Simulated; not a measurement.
# LaCu2 (P6/mmm): melt, quench and glass

What does a liquid and a glass of the formula of LaCu2 (P6/mmm) look like? Random packing, a short run at 2400 K, a quench and a relaxation.

Method: DFT PBE, scalar-relativistic, plane waves, PAW.

1 further run of the same task is left out (it didn't finish).

## Step 1: Starting point

The cell holds 24 atoms (Cu16La8): a = 8.168 Å, b = 8.168 Å, c = 8.168 Å, α = 90.00°, β = 90.00°, γ = 90.00°.

The coordinates of this cell stand in the input of its own run.

The host was relaxed before at PBE: a = 4.325 Å, b = 4.325 Å, c = 3.894 Å, α = 90.00°, β = 90.00°, γ = 120.00° (conventional cell), 21.025 Å³/atom.

## Step 2: Relaxing the overlaps of the random packing

input.yaml

```yaml
crystal:
  lattice:
    - [8.1681085875, 0.0, 0.0]
    - [0.0, 8.1681085875, 0.0]
    - [0.0, 0.0, 8.1681085875]
  atoms:
    - { symbol: Cu, position: [0.8983880139, 0.7852387616, 0.2339585395] }
    - { symbol: Cu, position: [0.2484811273, 0.5716352783, 0.5372616883] }
    - { symbol: Cu, position: [0.0913772207, 0.6166411716, 0.2114897749] }
    - { symbol: Cu, position: [0.8480181203, 0.1123137771, 0.6858343473] }
    - { symbol: Cu, position: [0.4819937649, 0.4857905758, 0.1371734429] }
    - { symbol: Cu, position: [0.6503756038, 0.0400585351, 0.1512760653] }
    - { symbol: Cu, position: [0.4825393626, 0.9890137792, 0.3637459969] }
    - { symbol: Cu, position: [0.704040465, 0.4554700926, 0.6196019688] }
    - { symbol: Cu, position: [0.8437166169, 0.124442531, 0.2752004029] }
    - { symbol: Cu, position: [0.1922354444, 0.8473382965, 0.1682119325] }
    - { symbol: Cu, position: [0.7806154638, 0.4785912469, 0.182269557] }
    - { symbol: Cu, position: [0.9103347794, 0.7544624481, 0.5719694037] }
    - { symbol: Cu, position: [0.3730143564, 0.994317345, 0.9713086376] }
    - { symbol: Cu, position: [0.6007089177, 0.6589374335, 0.2681643662] }
    - { symbol: Cu, position: [0.2267277782, 0.8309017534, 0.8652679143] }
    - { symbol: Cu, position: [0.2162689075, 0.899375143, 0.4309726214] }
    - { symbol: La, position: [0.2655377188, 0.4510503794, 0.8331443681] }
    - { symbol: La, position: [0.0763322201, 0.1295285414, 0.9095014338] }
    - { symbol: La, position: [0.5753285161, 0.8856111385, 0.7777396855] }
    - { symbol: La, position: [0.6676009099, 0.5391382007, 0.919411212] }
    - { symbol: La, position: [0.1062158387, 0.2972473042, 0.1898220453] }
    - { symbol: La, position: [0.3245007571, 0.2842195393, 0.4701660652] }
    - { symbol: La, position: [0.0080720201, 0.6516732841, 0.9161010677] }
    - { symbol: La, position: [0.5427814707, 0.2310002723, 0.7443503327] }
basis:
  ecutwfc: 420
kpoints:
  mp_grid: { grid: [1, 1, 1] }
hamiltonian:
  xc: pbe
scf:
  occupations: { method: gaussian, width: 0.1 }
  convergence: { dr2_threshold: 0.0001 }
output:
  forces: true
  stress: false
  eigenvalues: true
relax:
  adjacent_minimum: "off"
  f_tol: 0.3
  max_steps: 10
```

Started as:

```console
> dft run input.yaml --threads 8 --pin off --max-ram 14336MiB --backend cpu --events-out ev --progress --plain --runs-dir out
```

What it wrote:

```text
Warning: scf.convergence.dr2_threshold = 1e-4 eV is looser than this run's default, which is 1e-7 eV or tighter. The error in the forces grows as the threshold's square root, so leave the key out unless less accurate forces are enough
Warning: RAYON_NUM_THREADS=8 ignored (pool sized by the plan → 8); use --threads N
Engine: dft, aarch64-unknown-linux-gnu
Pseudopotentials: kind: paw
Pseudopotential: Cu, paw, valence charge 19, recommended cutoff 420 eV (normal), Cu.paw
Pseudopotential: La, paw, valence charge 11, recommended cutoff 420 eV (normal), La.paw
Functional definition: PBE
  parameter kappa = 0.804
  parameter beta = 0.06672455060314922
  exchange = pbe_x(kappa = kappa, mu = beta*pi^2/3)
  correlation = pbe_c(beta = beta)
Crystal: 24 atoms, lattice volume = 544.960 Å³
Basis set: ecut = 420 eV, 10779 PW (Γ), exchange–correlation on 120×120×120 points (8 copies of the dense FFT grid, shifted against one another)
Bands: 236, of which v1, the nominal top of the filled ones, is band 196 counted from 1 (195 counted from 0)
Symmetry: 1 space group operations
Space group: P1 (ITA 1), of the structure as read, at distance tolerance 8.2e-5 Å
k-points: 1
Non-local potential: Cu, projectors of the file, l = 0: 3, l = 1: 2, l = 2: 3, l = 3: 1
Non-local potential: La, projectors of the file, l = 0: 3, l = 1: 2, l = 2: 2, l = 3: 3
PAW form: soft (Blöchl's): semilocal exchange-correlation on the pseudo side does not see the compensation charge
PAW one-centre angular grid: Cu, 590 points (default); XC on 64 Gauss nodes
PAW one-centre angular grid: La, 590 points (default); XC on 64 Gauss nodes
Initial density: superposition of atomic densities (neutral atoms: chi_scale 0, normalization atom), corrected by the library's trained network
Initial wavefunctions: pseudopotential atomic-orbital guess
Functional: x = pbe(κ = 0.804, μ = 0.2195149727645171), c = pbe(β = 0.06672455060314922)
SCF iter   1: F=—  HF=-155981.149068 eV  |F-HF|=—  |Δ(HF+E_count)|=         —  Δρ=1.06e-2  dr2=1.57e0  ethr=1.77e-3  ⟨swp⟩=6.0  Hψ=1045  notcnv=0
preconditioner: auto → LDOS  [insulator: Δε(μ)=0.131 eV  Ē_g=6.908 eV  σ=0.100 eV  W_gap=0.65  n_scr=170 (ndim 8)  ℏωp=25.0 eV  f_vac=0.027  D(μ)=16.91/eV (n_scr^D=122)  ε∞_Penn≈14.1  β→1.0]
SCF iter   2: F=—  HF=-155981.027334 eV  |F-HF|=—  |Δ(HF+E_count)|=   1.22e-1  Δρ=1.26e-2  dr2=7.65e-1  ethr=4.01e-4  ⟨swp⟩=3.0  Hψ=477  notcnv=0  defer=32
SCF iter   3: F=—  HF=-155981.042364 eV  |F-HF|=—  |Δ(HF+E_count)|=   1.50e-2  Δρ=1.42e-2  dr2=7.56e-1  ethr=1.95e-4  ⟨swp⟩=2.0  Hψ=406  notcnv=0  defer=32
SCF iter   4: F=—  HF=-155980.931848 eV  |F-HF|=—  |Δ(HF+E_count)|=   1.11e-1  Δρ=4.42e-3  dr2=1.10e-1  ethr=1.93e-4  ⟨swp⟩=2.0  Hψ=468  notcnv=0  defer=32
SCF iter   5: F=—  HF=-155980.919859 eV  |F-HF|=—  |Δ(HF+E_count)|=   1.20e-2  Δρ=2.38e-3  dr2=3.21e-2  ethr=2.80e-5  ⟨swp⟩=2.0  Hψ=393  notcnv=0  defer=32
SCF iter   6: F=—  HF=-155980.917278 eV  |F-HF|=—  |Δ(HF+E_count)|=   2.58e-3  Δρ=7.20e-4  dr2=4.32e-3  ethr=8.19e-6  ⟨swp⟩=2.0  Hψ=398  notcnv=0  defer=32
SCF iter   7: F=—  HF=-155980.917503 eV  |F-HF|=—  |Δ(HF+E_count)|=   2.25e-4  Δρ=5.43e-4  dr2=1.79e-3  ethr=1.10e-6  ⟨swp⟩=2.0  Hψ=401  notcnv=0  defer=32
SCF iter   8: F=—  HF=-155980.917422 eV  |F-HF|=—  |Δ(HF+E_count)|=   8.10e-5  Δρ=2.56e-4  dr2=4.85e-4  ethr=4.56e-7  ⟨swp⟩=2.0  Hψ=335  notcnv=0  defer=32
SCF iter   9: F=—  HF=-155980.917421 eV  |F-HF|=—  |Δ(HF+E_count)|=   1.35e-6  Δρ=1.68e-4  dr2=1.47e-4  ethr=1.24e-7  ⟨swp⟩=2.0  Hψ=303  notcnv=0  defer=32
SCF iter  10: F=-155980.917380 eV  HF=-155980.917420 eV  |F-HF|=3.99e-5  |Δ(HF+E_count)|=   9.61e-7  Δρ=9.09e-5  dr2=5.53e-5  ethr=2.55e-8  ⟨swp⟩=12.0  Hψ=1258  notcnv=0
SCF 1 converged in 10 iterations: F = -155980.917380 eV  dr2 = 5.53e-5
relax step   1: F+E_penalty+E_count = -155980.91738018 eV  Δ(F+E_penalty+E_count) = +0.000e0 eV  max|allowed force component| = 4.536e0 eV/Å  Δτ_max = 0.0000 Å  (10 SCF iters, accepted)
[... 15 lines left out ...]
relax step   2: F+E_penalty+E_count = -155986.69581966 eV  Δ(F+E_penalty+E_count) = -5.778e0 eV  max|allowed force component| = 2.430e0 eV/Å  Δτ_max = 0.1947 Å  (10 SCF iters, accepted)
[... 29 lines left out ...]
relax step   4: F+E_penalty+E_count = -155992.93668876 eV  Δ(F+E_penalty+E_count) = -2.535e0 eV  max|allowed force component| = 1.229e0 eV/Å  Δτ_max = 0.1951 Å  (12 SCF iters, accepted)
[... 1 line left out ...]
relax step   6: F+E_penalty+E_count = -155996.20497008 eV  Δ(F+E_penalty+E_count) = -1.337e0 eV  max|allowed force component| = 1.082e0 eV/Å  Δτ_max = 0.1950 Å  (10 SCF iters, accepted)
[... 1 line left out ...]
relax step   8: F+E_penalty+E_count = -155998.27882779 eV  Δ(F+E_penalty+E_count) = -9.926e-1 eV  max|allowed force component| = 9.502e-1 eV/Å  Δτ_max = 0.1919 Å  (10 SCF iters, accepted)
[... 24 lines left out ...]
relax step  10: F+E_penalty+E_count = -156000.12028018 eV  Δ(F+E_penalty+E_count) = -8.001e-1 eV  max|allowed force component| = 1.061e0 eV/Å  Δτ_max = 0.1951 Å  (7 SCF iters, accepted)
Step failed. What follows is not a result of the run: it is the report of the last solve that finished, which converged after 7 SCF iterations.
Free energy (F): -156000.120280 eV
Harris-Foulkes:  -156000.120356 eV  (|F-HF|=7.61e-5)
Internal energy: -156000.051603 eV  (E = F + TS)
E sigma→0 (E₀):  -156000.085942 eV
Entropy (-TS):   -0.068677 eV (-2.862 meV/atom)
Fermi energy:    11.284632 eV
--- Per-component energies (eV) ---
  E_band       = -7684.205896
  E_kinetic    = 6330.225178
  E_local      = -105516.760710  (includes V_loc(G=0)·N_el)
  E_nonlocal   = 7009.804433
  E_hartree    = 47633.360191
  E_xc         = -2529.769203
  E_vxc        = -3005.210513  (∫ρ·V_xc dr)
  E_paw        = -69953.684172  (= ΣΔE_a)
  E_vpaw       = -7768.340364  (= ΣTr[D̂ρ^β])
  E_aug_tail   = 0.004477  (compensation charges beyond the density's cutoff)
  E_ewald      = -38973.231798
  E_smearing   = -0.068677  (= −TS)
  E_closure    = -0.000000  (closes the sum)
  Σ components = -156000.120280   (vs F -156000.120280, Δ=0.00e0)
--- Forces (eV/Å), atoms counted from 1 ---
  atom   1  Cu     0.05408042     0.28406313     0.03723731
  atom   2  Cu    -0.01546175    -0.14958069     0.02076353
  atom   3  Cu    -0.31842222     0.05255722     0.09254162
  atom   4  Cu    -0.02746978    -0.29795556    -0.35993386
  atom   5  Cu    -0.18905142     0.47539743     0.20040684
  atom   6  Cu     0.02185657    -0.24703537    -0.31670338
  atom   7  Cu     0.08184048     0.08482581     0.01946457
  atom   8  Cu     0.33509739    -0.04822236     0.25036001
  atom   9  Cu    -0.34879960     0.14749032    -0.26375876
  atom  10  Cu     0.09817600    -0.12928107    -0.00379039
  atom  11  Cu     0.01747620    -0.06178516     0.23933988
  atom  12  Cu     0.12835444    -0.18183958    -0.17288873
  atom  13  Cu    -0.27238503     0.01797601     0.00132965
  atom  14  Cu     0.14800190     0.00053832    -0.20828626
  atom  15  Cu    -0.04847168     0.14237494    -0.10984244
  atom  16  Cu     0.16228693     0.05799681     0.23166214
  atom  17  La    -0.18082859    -0.06649125     0.18444781
  atom  18  La     0.13796264     0.37171088    -0.41290437
  atom  19  La    -0.16175882    -0.36588846    -0.30256154
  atom  20  La     0.00034842    -0.17907796     0.14259099
  atom  21  La    -0.04547263    -0.32015897     1.06067577
  atom  22  La     0.51978929     0.35362769    -0.23578079
  atom  23  La    -0.02417631     0.21441645     0.03858787
  atom  24  La    -0.07086673    -0.15757390    -0.13461568
  max |Σ_I F_I| component: 2.11e-3 eV/Å
--- Band table (eV) ---
[... 1 line left out ...]
End of that report.
Error: geometry relaxation did not converge after 10 steps: max|allowed force component| = 1.06e0 eV/Å (threshold 3.0e-1). Raise `relax.max_steps` over both its present limit and 10, loosen `relax.f_tol`, or start from a geometry closer to equilibrium. Where this run's directory can be resumed (`checkpoint.write`), a resume goes on for up to `relax.max_steps` more
```

Wall time 35 s (8 threads of Arm Neoverse V1, shared host); peak memory 0.8 GiB.

Step by step:

```csv
step,energy from step 1 (eV/cell),largest force component (eV/Å)
1,0.0000,4.5362
2,-5.7784,2.4296
3,-9.4838,1.6894
4,-12.0193,1.2291
5,-13.9507,1.1161
6,-15.2876,1.0820
7,-16.3688,1.0504
8,-17.3614,0.9502
9,-18.4028,1.1548
10,-19.2029,1.0607
```

Step 1 is the start. After 10 steps the program gave up without meeting its thresholds.

Largest move: La22, 1.37 Å.

## Step 3: The hot run at 2400 K

input.yaml

```yaml
crystal:
  lattice:
    - [8.1681085875, 0.0, 0.0]
    - [0.0, 8.1681085875, 0.0]
    - [0.0, 0.0, 8.1681085875]
  atoms:
    - { symbol: Cu, position: [0.905292813, 0.8509699554, 0.2441051045] }
    - { symbol: Cu, position: [0.2093925395, 0.6228288894, 0.559764718] }
    - { symbol: Cu, position: [0.0939854058, 0.5950720351, 0.2893471573] }
    - { symbol: Cu, position: [0.8282715549, 0.0539658594, 0.5799662124] }
    - { symbol: Cu, position: [0.3792518142, 0.5500421489, 0.2152708894] }
    - { symbol: Cu, position: [0.6733015289, -0.0349194672, 0.0762198486] }
    - { symbol: Cu, position: [0.4497345941, 0.9699224631, 0.3108176113] }
    - { symbol: Cu, position: [0.8014942419, 0.4799879872, 0.5942640145] }
    - { symbol: Cu, position: [0.7733361931, 0.1286529175, 0.3021569772] }
    - { symbol: Cu, position: [0.2085583194, 0.8371662701, 0.1661667429] }
    - { symbol: Cu, position: [0.814893672, 0.4855979763, 0.2732886048] }
    - { symbol: Cu, position: [0.9237382093, 0.757116159, 0.5369969012] }
    - { symbol: Cu, position: [0.367391296, 1.0318069244, 1.0282876274] }
    - { symbol: Cu, position: [0.6264653494, 0.7209181828, 0.2725159657] }
    - { symbol: Cu, position: [0.2509929904, 0.84965582, 0.7794477671] }
    - { symbol: Cu, position: [0.1841620963, 0.9202217281, 0.4749475302] }
    - { symbol: La, position: [0.2981489501, 0.4567086688, 0.8748787952] }
    - { symbol: La, position: [0.0169607197, 0.1104298493, 0.859769667] }
    - { symbol: La, position: [0.5634892032, 0.8104632706, 0.642344913] }
    - { symbol: La, position: [0.6437385037, 0.5116555388, 0.9450594244] }
    - { symbol: La, position: [0.1077540768, 0.2308355698, 0.2657720544] }
    - { symbol: La, position: [0.487693443, 0.3137048158, 0.4492530873] }
    - { symbol: La, position: [-0.0245929639, 0.680181457, 0.9063614815] }
    - { symbol: La, position: [0.5317510111, 0.1810119178, 0.7869397096] }
basis:
  ecutwfc: 420
kpoints:
  mp_grid: { grid: [1, 1, 1] }
hamiltonian:
  xc: pbe
scf:
  occupations: { method: gaussian, width: 0.1 }
  convergence: { dr2_threshold: 1.0e-06 }
output:
  forces: true
  stress: true
  eigenvalues: true
md:
  timestep: 3.0
  n_steps: 240
  ensemble: nvt_langevin
  friction: 0.04
  temperature: 2400
  initial_velocities: maxwell_boltzmann
  seed: 287023
```

Started as:

```console
> dft run input.yaml --threads 8 --pin off --max-ram 14336MiB --backend cpu --events-out ev --progress --plain --runs-dir out
```

What it wrote, cut to the lines that bear on the results:

```text
Warning: md: disabling space-group detection — thermal motion breaks the input geometry's symmetry, so no spatial operation reduces the k-mesh or symmetrises the density; time reversal is kept, so that k and −k are solved as one point where they differ and the mesh holds both, and exact [...]
Warning: scf.convergence.dr2_threshold = 1e-6 eV is looser than this run's default, which is 1e-7 eV or tighter. The error in the forces grows as the threshold's square root, so leave the key out unless less accurate forces are enough
Warning: output.stress: scf.convergence.dr2_threshold = 1e-6 eV is looser than the 2.4e-9 eV advised for a printed stress (1e-10 eV for each atom of the cell: 24). What an SCF threshold leaves in a stress goes as its square root, and in the free energy as the threshold itself, and one [...]
Warning: RAYON_NUM_THREADS=8 ignored (pool sized by the plan → 8); use --threads N
[...]
md step     9: t =    27.00 fs  T =  2118.2 K  F+E_penalty+E_count = -155999.48950974 eV  E_kin = 6.571168 eV  P_inst = -2.2084 GPa  (7 SCF iters)
[...]
md step    18: t =    54.00 fs  T =  2012.3 K  F+E_penalty+E_count = -155997.99793877 eV  E_kin = 6.242577 eV  P_inst = -0.8530 GPa  (7 SCF iters)
[...]
md step    27: t =    81.00 fs  T =  3171.3 K  F+E_penalty+E_count = -155997.39959273 eV  E_kin = 9.838083 eV  P_inst = 0.5616 GPa  (8 SCF iters)
[...]
md step    36: t =   108.00 fs  T =  2066.7 K  F+E_penalty+E_count = -155997.25836011 eV  E_kin = 6.411532 eV  P_inst = 0.1500 GPa  (8 SCF iters)
md step    37: t =   111.00 fs  T =  2422.6 K  F+E_penalty+E_count = -155997.16953910 eV  E_kin = 7.515624 eV  P_inst = 0.4239 GPa  (9 SCF iters)
md step    38: t =   114.00 fs  T =  2300.3 K  F+E_penalty+E_count = -155997.02986197 eV  E_kin = 7.135970 eV  P_inst = 0.4268 GPa  (7 SCF iters)
```

## Step 4: More of the same log: melt, thermostat set to 2400 K

Output, continued, cut to the lines that bear on the results:

```text
md step    39: t =   117.00 fs  T =  1776.5 K  F+E_penalty+E_count = -155996.86286359 eV  E_kin = 5.511275 eV  P_inst = 0.2208 GPa  (7 SCF iters)
[...]
md step    70: t =   210.00 fs  T =  2740.8 K  F+E_penalty+E_count = -155997.64402107 eV  E_kin = 8.502610 eV  P_inst = 0.0413 GPa  (9 SCF iters)
[...]
md step   101: t =   303.00 fs  T =  2104.8 K  F+E_penalty+E_count = -155996.71549051 eV  E_kin = 6.529492 eV  P_inst = 0.6267 GPa  (8 SCF iters)
[...]
md step   163: t =   489.00 fs  T =  2344.4 K  F+E_penalty+E_count = -155995.67650604 eV  E_kin = 7.272915 eV  P_inst = 1.0730 GPa  (7 SCF iters)
md step   164: t =   492.00 fs  T =  2272.4 K  F+E_penalty+E_count = -155995.72219408 eV  E_kin = 7.049409 eV  P_inst = 0.9909 GPa  (7 SCF iters)
md step   165: t =   495.00 fs  T =  2268.0 K  F+E_penalty+E_count = -155995.71201408 eV  E_kin = 7.035881 eV  P_inst = 1.0270 GPa  (7 SCF iters)
```

## Step 5: The output, continued: melt, thermostat set to 2400 K

The log, continued, cut to the lines that bear on the results:

```text
md step   166: t =   498.00 fs  T =  1688.1 K  F+E_penalty+E_count = -155995.66850711 eV  E_kin = 5.236828 eV  P_inst = 0.7581 GPa  (7 SCF iters)
[...]
md step   184: t =   552.00 fs  T =  2193.5 K  F+E_penalty+E_count = -155996.07565139 eV  E_kin = 6.804695 eV  P_inst = 1.4627 GPa  (9 SCF iters)
[...]
  atom   7  Cu     2.69847400     1.93292490     1.15301334
  atom   8  Cu    -0.39875766     0.19626832    -0.64727780
[...]
--- Stress (GPa, compression-positive) ---
        2.366982       1.008837       0.755632
        1.008837      -0.817997       0.914164
        0.755632       0.914165      -2.416052
  P = ⅓ Tr σ = -0.2890 GPa (-2.890 kbar)
--- Band table (eV) ---
[...]
--- MD trajectory: 240 steps, t = 0.0 → 720.0 fs ---
  final state: T = 2460.4 K   F+E_penalty+E_count = -155995.89103219 eV   E_kin = 7.632873 eV
```

Run time: 11 min. Hardware: 8 threads of Arm Neoverse V1, shared host; peak memory 0.85 GiB.

## Step 6: The trajectory

One step in 13; energies are changes from step 0; msd is the mean square displacement from the start, the centre of mass held:

```
time (fs)  T (K)  potential energy change (meV/atom)  pressure (GPa)  msd Cu (Å²)  msd La (Å²)
      0.0   2300                                 0.0            -2.0        0.000        0.000
     39.0   2216                                52.4            -1.6        0.079        0.018
     78.0   2726                               116.5             0.3        0.198        0.047
    117.0   1777                               135.7             0.2        0.281        0.072
    156.0   2455                               141.4             0.6        0.367        0.112
    195.0   2959                                95.3             0.1        0.408        0.110
    234.0   2240                               140.9             0.9        0.467        0.174
    273.0   2317                               133.3             0.5        0.486        0.245
    312.0   1909                               158.1             0.7        0.539        0.294
    351.0   2658                               172.0             0.1        0.729        0.324
    390.0   1924                               181.0             0.6        0.844        0.366
    429.0   2199                               221.0             2.4        0.945        0.381
    468.0   3207                               211.4             2.6        1.018        0.326
    507.0   2085                               194.0             1.4        1.072        0.320
    546.0   2160                               175.0             1.4        1.142        0.365
    585.0   2560                               203.8             3.4        1.064        0.441
    624.0   1713                               198.4             2.9        1.091        0.479
    663.0   2497                               173.5             1.8        1.068        0.522
    702.0   2092                               180.4             1.2        1.120        0.619
    720.0   2460                               176.2             1.2        1.258        0.625
```

time (fs), T (K) and a bar:
```
      0.0       2300 #############
     30.0       2181 ##########
     63.0       2135 #########
     93.0       2289 #############
    126.0       1965 #####
    156.0       2455 ################
    189.0       2894 ##########################
    219.0       2983 ############################
    249.0       2296 #############
    282.0       2071 ########
    312.0       1909 ####
    345.0       2593 ###################
    375.0       2131 #########
    408.0       2458 ################
    438.0       2576 ###################
    471.0       3083 ##############################
    501.0       1814 ##
    531.0       2301 #############
    564.0       2430 ################
    594.0       1808 ##
    627.0       1721 
    657.0       2114 #########
    690.0       2148 #########
    720.0       2460 ################
```

Pair distribution over the second half of the run:

```csv
r (Å),g Cu–Cu,g Cu–La,g La–La
0.68,0.00,0.00,0.00
0.84,0.00,0.00,0.00
1.00,0.00,0.00,0.00
1.16,0.00,0.00,0.00
1.32,0.00,0.00,0.00
1.48,0.00,0.00,0.00
1.64,0.00,0.00,0.00
1.80,0.00,0.00,0.00
1.96,0.03,0.00,0.00
2.12,1.10,0.00,0.00
2.28,2.70,0.01,0.00
2.44,3.12,0.20,0.05
2.60,1.95,0.71,0.20
2.76,1.82,1.51,0.61
2.92,1.18,1.70,1.32
3.08,0.87,1.79,2.58
3.24,0.74,1.55,2.01
3.40,0.82,1.21,1.91
3.56,0.91,1.10,1.36
3.72,0.96,1.01,1.40
3.88,1.07,0.87,1.33
4.04,1.12,0.80,0.94
```

First peaks of g(r) (not always the tallest), and, where a minimum follows, the mean number of second-named atoms round a first-named one up to the next minimum:

```
 pair  peak (Å)  height  minimum (Å)  neighbours
Cu–Cu      2.44     3.1         3.32         5.1
Cu–La      3.00     1.8            -           -
La–La      3.08     2.6            -           -
```

[end of part 1 of 4]
